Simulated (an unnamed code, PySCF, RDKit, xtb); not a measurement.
# Isomers of CH3Cl2NOW, a sample narrowed down

Which of a sample of isomers of CH3Cl2NOW is the most stable in the gas at 298.15 K, and what are its properties? The sample is small against all isomers, and the most stable one of this formula need not be in it. One structure proposed beforehand is put among the starts (marked given), to see whether the search confirms or beats it.

The funnel: GFN2-xTB relaxations, single points with a density functional, relaxations at PBE0-D4/def2-SVP, harmonic vibrations (at GFN2-xTB), and a last energy at a higher level. All values are calculated.

1 further run of the same task is left out (set aside as unsound or not needed).

## 1. Drawing up candidates

Isomers were drawn by moving bonds and hydrogen atoms under normal valences; this is a sample, not all of them. O–O, O–halogen and N–halogen bonds and N–N–N chains are not drawn. That gives 1 candidate.

| label | SMILES | spin |
| --- | --- | --- |
| c645 | C[N]=[W](=[O])([Cl])[Cl] | singlet |

Candidates are built by distance geometry, with a force field where one applies, in up to four conformers (letters a to d). 6 more come from a given structure, shaken or with two atoms exchanged.

## 2. Search with GFN2-xTB

All 10 starts are relaxed the same way. One of them, c982 (given structure shaken), in full:

Input file start.xyz:

```xyz
9
c982
C      1.363882    -0.865323    -0.000948
Cl    -0.164752     2.376607    -1.052746
Cl    -1.008604     1.953649     1.659725
N     -0.070350    -0.218763     0.565657
O     -2.453661     0.729840    -0.436395
W     -1.078078     1.255772     0.064940
H     -0.209375    -2.512251     0.790425
H      1.942211    -0.893929     0.148175
H      0.771421    -1.195975    -0.670710
```

Launch:

```sh
$ xtb start.xyz --gfn 2 --opt
```

Log (excerpt; [...] marks lines left out):

```text
* xtb version 6.7.1
[...]
          :  # basis functions                  45          :
[...]
          :  # electrons                        38          :
[...]
          :  Hamiltonian                  GFN2-xTB          :
[...]
          :  net charge                          0          :
          :  unpaired electrons                  0          :
[...]
   *** convergence criteria satisfied after 31 iterations ***
[...]
   *** GEOMETRY OPTIMIZATION CONVERGED AFTER 25 ITERATIONS ***
[...]
   *** convergence criteria satisfied after 3 iterations ***
[...]
         ::                     SUMMARY                     ::
         :::::::::::::::::::::::::::::::::::::::::::::::::::::
         :: total energy             -22.327984643273 Eh    ::
         :: gradient norm              0.000282373630 Eh/a0 ::
         :: HOMO-LUMO gap              2.157368638056 eV    ::
         ::.................................................::
         :: SCC energy               -22.450882444919 Eh    ::
         :: -> isotropic ES            0.023047070972 Eh    ::
         :: -> anisotropic ES          0.002197195396 Eh    ::
         :: -> anisotropic XC          0.004083945014 Eh    ::
         :: -> dispersion             -0.008054542986 Eh    ::
         :: repulsion energy           0.122897801646 Eh    ::
         :: add. restraining           0.000000000000 Eh    ::
         :: total charge              -0.000000000000 e     ::
         :::::::::::::::::::::::::::::::::::::::::::::::::::::
[...]
        19        2.0000           -0.3877516             -10.5513 (HOMO)
        20                         -0.3084698              -8.3939 (LUMO)
[...]
     #   Z          covCN         q      C6AA      α(0)
     1   6          3.698    -0.013    20.969     6.549
     2  17          0.865    -0.082   101.661    15.425
     3  17          0.865    -0.082   101.667    15.425
     4   7          1.793    -0.321    29.147     7.997
     5   8          0.830    -0.431    22.333     6.335
     6  74          3.462     0.712   435.817    46.043
     7   1          0.924     0.077     2.010     2.217
     8   1          0.924     0.063     2.165     2.301
     9   1          0.924     0.077     2.010     2.217
[...]
     #   Z sym  total        # sym  WBO       # sym  WBO       # sym  WBO
 ---------------------------------------------------------------------------
     1   6      3.981 --     4      1.045     8      0.957     9      0.938
                             7      0.938
     2  17      1.576 --     6      1.318
     3  17      1.575 --     6      1.317
     4   7      3.448 --     6      2.166     1      1.045
     5   8      2.456 --     6      2.185
     6  74      7.203 --     5      2.185     4      2.166     2      1.318
                             3      1.317
     7   1      0.994 --     1      0.938
     8   1      0.996 --     1      0.957
     9   1      0.994 --     1      0.938
 ---------------------------------------------------------------------------
[...]
molecular dipole:
                 x           y           z       tot (Debye)
 q only:        1.165      -0.277       0.290
   full:        0.941       0.307       0.349       2.668
molecular quadrupole (traceless):
[...]
          | TOTAL ENERGY              -22.327984643273 Eh   |
          | GRADIENT NORM               0.000282373630 Eh/α |
          | HOMO-LUMO GAP               2.157368638056 eV   |
           -------------------------------------------------
[...]
```

## 3. Distinct minima at GFN2-xTB

10 of the 10 relaxations converged; 4 ended on a minimum already found. 6 distinct structures remain:

| label | start | SMILES after | spin | energy (kcal/mol) |
| --- | --- | --- | --- | --- |
| c814 | altered | [O][C][N][WH3]([Cl])[Cl] ‡ | triplet | 0.0 |
| c220 | altered | [CH2][N][WH]([O])([Cl])[Cl] ‡ | singlet | 19.7 |
| c645d | drawn | C[N]=[W](=[O])([Cl])[Cl] | singlet | 46.4 |
| c645b | drawn | C[N]=[W](=[O])([Cl])[Cl] | singlet | 46.5 |
| c514 | altered | C[N]=[W](=[O])([Cl])[Cl] | triplet | 97.8 |
| c997 | altered | C[N]=[W](=[O])([Cl])[Cl] | triplet | 98.3 |

‡ marks the bonded skeleton alone, with all bonds drawn single: no Lewis structure was assigned that passes a check against the bond lengths.

GFN2-xTB has no spin polarisation, so it can't rank spin states and is rough for open shells.

## 4. Second filter: single points

A choice of the minima (the low ones first, few conformers of a pattern, up to a cap) and the lowest that fell apart get a single point at r2SCAN-D4/def2-SVP on the tight-binding geometry. The lowest singlets are also tried as triplets at the same geometry (label ending in t). The first, c645d:

Input file input.yaml:

```yaml
crystal:
  periodic: [false, false, false]
  atoms:
    - symbol: C
      position_ang: [0.059173, -0.646280, 2.454820]
    - symbol: Cl
      position_ang: [0.541856, 0.887093, -1.718581]
    - symbol: Cl
      position_ang: [-1.902641, 2.674399, 0.190018]
    - symbol: "N"
      position_ang: [-0.126716, 0.249746, 1.379503]
    - symbol: O
      position_ang: [1.228525, 2.725719, 0.794732]
    - symbol: W
      position_ang: [0.042273, 1.642997, 0.288419]
    - symbol: H
      position_ang: [0.823773, -0.263973, 3.144626]
    - symbol: H
      position_ang: [0.377236, -1.626796, 2.083693]
    - symbol: H
      position_ang: [-0.877869, -0.782527, 3.005949]
basis:
  gaussian: {orbitals: def2-SVP}
hamiltonian: {xc: {name: r2SCAN}, dispersion: d4}
scf: {lower_state_search: "off"}
output: {orbitals: {seedname: orbitals}}
```

Launch:

```sh
$ dft run input.yaml --threads 2 --pin off --max-ram 5220MiB --events-out events.jsonl --progress --plain --runs-dir runs
```

Log (excerpt; [...] marks lines left out):

```text
Warning: RAYON_NUM_THREADS=2 ignored (pool sized by the plan → 2); use --threads N
Functional definition: r2SCAN
  name "r2SCAN"
[...]
1344 factors; their error is unknown
[...]
mean field -31484.88455041 eV, -1157.0481660064 hartree, gradient 7.4e-6 eV, S^2 0.000000; 0 other end points of the search recorded, 0 dependent functions left out
reference -31484.88457195 eV, -1157.0481667980 hartree; 36, 36 occupied and 89, 89 virtual orbitals, 1344 factors
Total energy: -31484.95504357 eV, -1157.0507565820 hartree
Checks for a lower state left out: stability, starts, cluster_reference, orbital_swaps, neighbouring_geometries, increment
```

Run time: 3.3 s. Hardware: 2 threads of Arm Neoverse V2, shared host; peak memory 0.16 GiB.

Relative energies in kcal/mol, each column from its lowest structure that stays in one piece:

| label | SMILES | spin | GFN2-xTB | r2SCAN-D4/def2-SVP |
| --- | --- | --- | --- | --- |
| c645d | C[N]=[W](=[O])([Cl])[Cl] | singlet | 46.4 | 0.0 |
| c645b | C[N]=[W](=[O])([Cl])[Cl] | singlet | 46.5 | 0.6 |
| c220 | [CH2][N][WH]([O])([Cl])[Cl] ‡ | singlet | 19.7 | 54.3 |
| c645dt | C[N]=[W](=[O])([Cl])[Cl] | triplet | – | 72.8 |
| c220t | [CH2][N][WH]([O])([Cl])[Cl] ‡ | triplet | – | 81.9 |
| c814 | [O][C][N][WH3]([Cl])[Cl] ‡ | triplet | 0.0 | 172.3 |

‡ marks the bonded skeleton alone, with all bonds drawn single: no Lewis structure was assigned that passes a check against the bond lengths.

## 5. Refinement at PBE0-D4/def2-SVP

3 candidates are relaxed at PBE0-D4/def2-SVP (chosen among the lowest in one piece). The first, c645d:

Changes to input.yaml since step 4:

```diff
@@ -23,4 +23,4 @@
   gaussian: {orbitals: def2-SVP}
-hamiltonian: {xc: {name: r2SCAN}, dispersion: d4}
-scf: {lower_state_search: "off"}
-output: {orbitals: {seedname: orbitals}}
+hamiltonian: {xc: pbe0, dispersion: d4}
+relax: {f_tol: 0.006}
+scf: {lower_state_search: off}
```

Launch:

```sh
$ dft run input.yaml --threads 2 --pin off --max-ram 5220MiB --events-out events.jsonl --progress --plain --runs-dir runs
```

Log (excerpt; [...] marks lines left out):

```text
Warning: RAYON_NUM_THREADS=2 ignored (pool sized by the plan → 2); use --threads N
[...]
Functional definition: PBE0
  name "PBE0"
[...]
1318 factors; integrals over basis functions are off by at most 2.5e-4 eV
[...]
mean field -31473.77615416 eV, -1156.6399399738 hartree, gradient 4.6e-6 eV, S^2 0.000000; 0 other end points of the search recorded, 0 dependent functions left out
[...]
reference -31473.77620245 eV, -1156.6399417484 hartree; 36, 36 occupied and 89, 89 virtual orbitals, 1318 factors
relax step   1: F+E_penalty+E_count = -31474.02691511 eV  Δ(F+E_penalty+E_count) = +0.000e0 eV  max|allowed force component| = 2.022e0 eV/Å  Δτ_max = 0.0000 Å  (18 SCF iters, accepted)
[...]
relax step   3: F+E_penalty+E_count = -31474.28501885 eV  Δ(F+E_penalty+E_count) = -1.702e-2 eV  max|allowed force component| = 3.158e-1 eV/Å  Δτ_max = 0.0554 Å  (22 SCF iters, accepted)
[...]
Atom 0 at     0.069767    -0.592836     2.415565 Å, force     0.002219    -0.000064    -0.000689 eV/Å
Atom 1 at     0.697153     0.810103    -1.768611 Å, force    -0.000028     0.000446     0.000004 eV/Å
Atom 2 at    -1.995516     2.747287     0.307458 Å, force    -0.000279     0.000180    -0.000279 eV/Å
Atom 3 at    -0.211760     0.220119     1.291002 Å, force    -0.000492     0.000620     0.001994 eV/Å
Atom 4 at     1.206052     2.544708     0.961243 Å, force    -0.000096    -0.000396     0.000105 eV/Å
Atom 5 at    -0.015577     1.599583     0.258381 Å, force     0.000342    -0.001145    -0.000019 eV/Å
Atom 6 at     0.866075    -0.158231     3.045160 Å, force    -0.001491    -0.000412    -0.001116 eV/Å
Atom 7 at     0.388301    -1.595436     2.084445 Å, force    -0.000414     0.000376     0.000615 eV/Å
Atom 8 at    -0.838885    -0.714919     3.028536 Å, force     0.000239     0.000394    -0.000616 eV/Å
Dipole moment:    -0.101089    -0.462379     0.300506 e Å
Checks for a lower state left out: stability, starts, cluster_reference, orbital_swaps, neighbouring_geometries, increment
```

Run time: 40 s. Hardware: 2 threads of Arm Neoverse V2, shared host; peak memory 0.27 GiB.

Energy change by step (eV): 0.0000, -0.2411, -0.2581, -0.2600, -0.2614, -0.2633, -0.2641, -0.2642, -0.2643, -0.2643.

After the run. Bond lengths: C1–N4 1.416 Å, Cl2–W6 2.289 Å, Cl3–W6 2.289 Å, N4–W6 1.734 Å, O5–W6 1.697 Å, C1–H7 1.104 Å, C1–H8 1.103 Å, C1–H9 1.103 Å. Some angles: C1–N4–W6 155.1°, Cl2–W6–Cl3 117.5°, Cl2–W6–N4 106.7°, Cl2–W6–O5 109.6°, Cl3–W6–N4 106.8°, Cl3–W6–O5 109.5°, N4–W6–O5 106.1°, N4–C1–H7 111.7°, N4–C1–H8 109.9°, N4–C1–H9 109.9°.

## 6. The relaxed candidates

| label | spin | r2SCAN-D4/def2-SVP (kcal/mol) | PBE0-D4/def2-SVP, relaxed (kcal/mol) | time | note |
| --- | --- | --- | --- | --- | --- |
| c645d | singlet | 0.0 | 0.0 | 40 s |  |
| c645b | singlet | 0.6 | 0.0 | 1.8 min | same minimum as c645d |
| c220 | singlet | 54.3 | 37.8 | 2.1 min |  |

c645d: Bond lengths: C1–N4 1.416 Å, Cl2–W6 2.289 Å, Cl3–W6 2.289 Å, N4–W6 1.734 Å, O5–W6 1.697 Å, C1–H7 1.104 Å, C1–H8 1.103 Å, C1–H9 1.103 Å. Some angles: C1–N4–W6 155.1°, Cl2–W6–Cl3 117.5°, Cl2–W6–N4 106.7°, Cl2–W6–O5 109.6°, Cl3–W6–N4 106.8°, Cl3–W6–O5 109.5°, N4–W6–O5 106.1°, N4–C1–H7 111.7°, N4–C1–H8 109.9°, N4–C1–H9 109.9°.

c645b: Bond lengths: C1–N4 1.416 Å, Cl2–W6 2.289 Å, Cl3–W6 2.289 Å, N4–W6 1.734 Å, O5–W6 1.697 Å, C1–H7 1.103 Å, C1–H8 1.104 Å, C1–H9 1.103 Å. Some angles: C1–N4–W6 155.3°, Cl2–W6–Cl3 117.4°, Cl2–W6–N4 106.7°, Cl2–W6–O5 109.5°, Cl3–W6–N4 106.8°, Cl3–W6–O5 109.6°, N4–W6–O5 106.1°, N4–C1–H7 109.9°, N4–C1–H8 111.7°, N4–C1–H9 109.9°.

c220: Bond lengths: C1–N4 1.251 Å, Cl2–W6 2.323 Å, Cl3–W6 2.328 Å, N4–W6 1.913 Å, O5–W6 1.680 Å, C1–H7 1.106 Å, C1–H8 1.105 Å, W6–H9 1.694 Å. Some angles: C1–N4–W6 157.9°, Cl2–W6–Cl3 90.1°, Cl2–W6–N4 153.6°, Cl2–W6–O5 100.9°, Cl3–W6–N4 94.6°, Cl3–W6–O5 123.7°, N4–W6–O5 98.0°, N4–C1–H7 122.0°, N4–C1–H8 120.7°, Cl2–W6–H9 76.7°.

## 7. Vibrations and thermal terms

The lowest few in one piece go on as finalists. In this search the thermal terms come from GFN2-xTB at its own nearest minimum. The first, c645d:

Input file start.xyz:

```xyz
9
c645d
C      0.069767    -0.592836     2.415565
Cl     0.697153     0.810103    -1.768611
Cl    -1.995516     2.747287     0.307458
N     -0.211760     0.220119     1.291002
O      1.206052     2.544708     0.961243
W     -0.015577     1.599583     0.258381
H      0.866075    -0.158231     3.045160
H      0.388301    -1.595436     2.084445
H     -0.838885    -0.714919     3.028536
```

Launch:

```sh
$ xtb start.xyz --gfn 2 --ohess tight
```

Log (excerpt; [...] marks lines left out):

```text
* xtb version 6.7.1
[...]
          :  # basis functions                  45          :
[...]
          :  # electrons                        38          :
[...]
          :  Hamiltonian                  GFN2-xTB          :
[...]
          :  net charge                          0          :
          :  unpaired electrons                  0          :
[...]
   *** convergence criteria satisfied after 28 iterations ***
[...]
   *** GEOMETRY OPTIMIZATION CONVERGED AFTER 10 ITERATIONS ***
[...]
   *** convergence criteria satisfied after 3 iterations ***
[...]
         ::                     SUMMARY                     ::
         :::::::::::::::::::::::::::::::::::::::::::::::::::::
         :: total energy             -22.328188357001 Eh    ::
         :: gradient norm              0.000652007534 Eh/a0 ::
         :: HOMO-LUMO gap              2.151090089748 eV    ::
         ::.................................................::
         :: SCC energy               -22.451062635030 Eh    ::
         :: -> isotropic ES            0.023036601800 Eh    ::
         :: -> anisotropic ES          0.002087915205 Eh    ::
         :: -> anisotropic XC          0.004009418453 Eh    ::
         :: -> dispersion             -0.008058885560 Eh    ::
         :: repulsion energy           0.122874278029 Eh    ::
         :: add. restraining           0.000000000000 Eh    ::
         :: total charge               0.000000000000 e     ::
         :::::::::::::::::::::::::::::::::::::::::::::::::::::
[...]
        19        2.0000           -0.3872189             -10.5368 (HOMO)
        20                         -0.3081680              -8.3857 (LUMO)
[...]
molecular dipole:
                 x           y           z       tot (Debye)
 q only:       -0.596      -1.062       0.217
   full:       -0.725      -0.711      -0.290       2.684
molecular quadrupole (traceless):
[...]
          | TOTAL ENERGY              -22.328188357056 Eh   |
          | TOTAL ENTHALPY            -22.273072377801 Eh   |
          | TOTAL FREE ENERGY         -22.319771722523 Eh   |
          | GRADIENT NORM               0.000651987798 Eh/α |
[...]
```

## 8. Thermal terms of the finalists

As xtb prints them, at 298.15 K, with its own treatment of low modes:

| label | SMILES | spin | lowest mode (cm⁻¹) | zero-point (kcal/mol) | G − E (kcal/mol) |
| --- | --- | --- | --- | --- | --- |
| c645d | C[N]=[W](=[O])([Cl])[Cl] | singlet | 33 | 28.3 | 5.3 |
| c220 | [CH2][N][WH]([O])([Cl])[Cl] ‡ | singlet | 47 | 24.8 | 1.9 |

‡ marks the bonded skeleton alone, with all bonds drawn single: no Lewis structure was assigned that passes a check against the bond lengths.

## 9. Last filter: a higher level

Single points at CCSD(T)/def2-SVP + MP2/def2-TZVPP - MP2/def2-SVP on the refined geometries decide the order.

c645d, CCSD(T)/def2-SVP:

Input file input.yaml:

```yaml
crystal:
  periodic: [false, false, false]
  atoms:
    - {symbol: C, position_ang: [0.069767, -0.592836, 2.415565]}
    - {symbol: Cl, position_ang: [0.697153, 0.810103, -1.768611]}
    - {symbol: Cl, position_ang: [-1.995516, 2.747287, 0.307458]}
    - {symbol: N, position_ang: [-0.211760, 0.220119, 1.291002]}
    - {symbol: O, position_ang: [1.206052, 2.544708, 0.961243]}
    - {symbol: W, position_ang: [-0.015577, 1.599583, 0.258381]}
    - {symbol: H, position_ang: [0.866075, -0.158231, 3.045160]}
    - {symbol: H, position_ang: [0.388301, -1.595436, 2.084445]}
    - {symbol: H, position_ang: [-0.838885, -0.714919, 3.028536]}
basis:
  gaussian: {orbitals: def2-SVP}
correlation: {method: ccsd_t, frozen_orbitals: {W: 0, C: 1, H: 0, O: 1, Cl: 5, "N": 1}}
```

Launch:

```sh
$ dft run input.yaml --threads 2 --pin off --max-ram 5220MiB --events-out events.jsonl --progress --plain --runs-dir runs
```

Log (excerpt; [...] marks lines left out):

```text
Warning: RAYON_NUM_THREADS=2 ignored (pool sized by the plan → 2); use --threads N
Functional definition: HF
  name "HF"
[...]
1204 factors; integrals over basis functions are off by at most 1.2e-3 eV
[...]
mean field -31402.46854015 eV, -1154.0194334929 hartree, gradient 3.0e-6 eV, S^2 0.000000; 0 other end points of the search recorded, 0 dependent functions left out; unrestricted orbitals would lower it
13 core orbitals not correlated: weight in the atoms' cores, before any rotation towards them, 1.000 or more for the frozen orbitals, at most 0.000 for the correlated occupied ones
reference -31402.46854015 eV, -1154.0194334929 hartree; 23, 23 occupied and 89, 89 virtual orbitals, 1204 factors
second order -31.76133925 eV of doubles, -0.00000000 eV of singles
cycle   1  -28.88850400 eV  change     2.9e0 eV  update   2.9e-1
[...]
cycle  14  -30.87952945 eV  change    2.3e-5 eV  update   4.8e-6
perturbative correction -1.46371615 eV, -0.0537905764 hartree
Total energy: -31434.81178575 eV, -1155.2080258456 hartree
```

Run time: 47 s. Hardware: 2 threads of Arm Neoverse V2, shared host; peak memory 0.83 GiB.

## 10. c645d at MP2/def2-TZVPP

Changes to input.yaml since step 9:

```diff
@@ -13,3 +13,6 @@
 basis:
-  gaussian: {orbitals: def2-SVP}
-correlation: {method: ccsd_t, frozen_orbitals: {W: 0, C: 1, H: 0, O: 1, Cl: 5, "N": 1}}
+  gaussian:
+    orbitals: def2-TZVPP
+correlation:
+  method: mp2
+  frozen_orbitals: {W: 0, C: 1, H: 0, O: 1, Cl: 5, "N": 1}
```

Launch:

```sh
$ dft run input.yaml --threads 2 --pin off --max-ram 5220MiB --events-out events.jsonl --progress --plain --runs-dir runs
```

Log:

```text
Warning: RAYON_NUM_THREADS=2 ignored (pool sized by the plan → 2); use --threads N
[... 2 set-up lines as earlier in the session ...]
  exchange = exact_x
  correlation = 0
1703 factors; integrals over basis functions are off by at most 9.7e-4 eV
mean field evaluation 1: about -31406.0015 eV, gradient 7.5e1 eV
mean field evaluation 2: about -31406.3594 eV, gradient 7.5e1 eV
mean field evaluation 4: about -31417.3894 eV, gradient 5.7e0 eV
mean field evaluation 8: about -31417.5312 eV, gradient 1.7e0 eV
mean field evaluation 16: about -31417.5407 eV, gradient 1.1e-6 eV
mean field -31417.54068673 eV, -1154.5733246633 hartree, gradient 1.3e-6 eV, S^2 0.000000; 0 other end points of the search recorded, 0 dependent functions left out; unrestricted orbitals would lower it
13 core orbitals not correlated: weight in the atoms' cores, before any rotation towards them, 1.000 or more for the frozen orbitals, at most 0.000 for the correlated occupied ones
reference -31417.54068673 eV, -1154.5733246633 hartree; 23, 23 occupied and 239, 239 virtual orbitals, 1703 factors
second order -41.51191382 eV of doubles, -0.00000000 eV of singles
Total energy: -31459.05260055 eV, -1156.0988593584 hartree
```

Wall time 13 s (2 threads of Arm Neoverse V2, shared host); peak memory 0.76 GiB.

(Continued in part 2 of 2.)
